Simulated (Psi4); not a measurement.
# InHF2 (SMILES [F][InH][F]): TPSSh/def2-TZVPP (density fitting, core potential, sweep point 1)

We compute a single-point energy of InHF2. Input form: a Python script.

The results are computed with Psi4 1.11.

8 further runs of the same task are left out: 2 that didn't finish, 6 set aside as unsound or not needed.

## 1. The molecule

InHF2 has 4 atoms, charge 0, and is taken as a singlet. As SMILES, `[F][InH][F]`. The coordinates come from a PBE0-D4/def2-TZVP relaxation.

Bond lengths: F1–In2 1.935 Å, In2–F3 1.935 Å, In2–H4 1.681 Å. Angles: F1–In2–F3 106.8°, F1–In2–H4 126.6°, F3–In2–H4 126.6°.

## 2. A single-point energy at TPSSh/def2-TZVPP (density fitting, core potential, sweep point 1)

File job.py:

```python
import psi4

psi4.set_memory(1600000000)
psi4.set_num_threads(1)
psi4.core.set_output_file('psi4.out', False)

mol = psi4.geometry("""
F     -1.694300    -0.668800     0.241700
In     0.043800     0.113800    -0.088400
F      1.340800    -1.004700     0.811200
H      0.365400     1.499400    -0.984800
symmetry c1
""")

psi4.set_options(dict(basis='def2-TZVPP', reference='rks', scf_type='df'))

E, wfn = psi4.energy('tpssh', return_wfn=True)
print('E =', round(E, 9))
```

The run is started by

```console
python job.py
```

psi4.out:

```text
[...]
    !!!  WARNING: ECP capability is in beta. Please check occupations closely.  !!!
[...]
  Running in c1 symmetry.
[...]
  Nuclear repulsion =  126.753633381027427
[...]
  Multiplicity = 1
[...]
  Nalpha       = 20
  Nbeta        = 20
[...]
    Number of basis functions: 126
[...]
   @DF-RKS iter   1:  -390.24734162692010   -1.07863e+00   6.72537e-03 ADIIS/DIIS
[...]
   @DF-RKS iter   9:  -390.48499943539167   -1.38423e-07   4.49457e-07 DIIS
[...]
    Orbital Energies [Eh]
    ---------------------
    Doubly Occupied:
       1A    -24.546186     2A    -24.546179     3A     -4.640670
       4A     -3.064442     5A     -3.051461     6A     -3.050958
       7A     -1.092000     8A     -1.090747     9A     -0.773547
      10A     -0.769580    11A     -0.768730    12A     -0.763783
      13A     -0.754972    14A     -0.448986    15A     -0.375503
      16A     -0.371191    17A     -0.357755    18A     -0.345973
      19A     -0.340794    20A     -0.332257
[...]
  @DF-RKS Final Energy:  -390.48499943539167
   => Energetics <=
    Nuclear Repulsion Energy =            126.7536333810274272
    One-Electron Energy =                -868.0483039130861016
    Two-Electron Energy =                 385.1991466468131762
    DFT Exchange-Correlation Energy =     -34.3894755501461376
    Empirical Dispersion Energy =           0.0000000000000000
    VV10 Nonlocal Energy =                  0.0000000000000000
    Total Energy =                       -390.4849994353916713
[...]
 Multipole Moments:
 ------------------------------------------------------------------------------------
     Multipole            Electronic (a.u.)      Nuclear  (a.u.)        Total (a.u.)
 ------------------------------------------------------------------------------------
 L = 1.  Multiply by 2.5417464519 to convert [e a0] to [Debye]
 Dipole X            :          3.1904562           -2.9377079            0.2527483
 Dipole Y            :         13.7515480          -12.6618980            1.0896500
 Dipole Z            :         -8.8947406            8.1899711           -0.7047694
 Magnitude           :                                                    1.3220888
[...]
```

Standard output:

```text
E = -390.484999435
```

It took 6.6 s on 1 thread of Intel Xeon 6975P-C (Granite Rapids), shared host; peak memory 0.83 GiB.

## 3. What came out

At TPSSh/def2-TZVPP (density fitting, core potential, sweep point 1):

```
     quantity          value
 total energy  -390.48500 Eh
dipole moment         3.36 D
  HOMO energy       -9.04 eV
  LUMO energy       -2.25 eV
HOMO–LUMO gap        6.79 eV
```
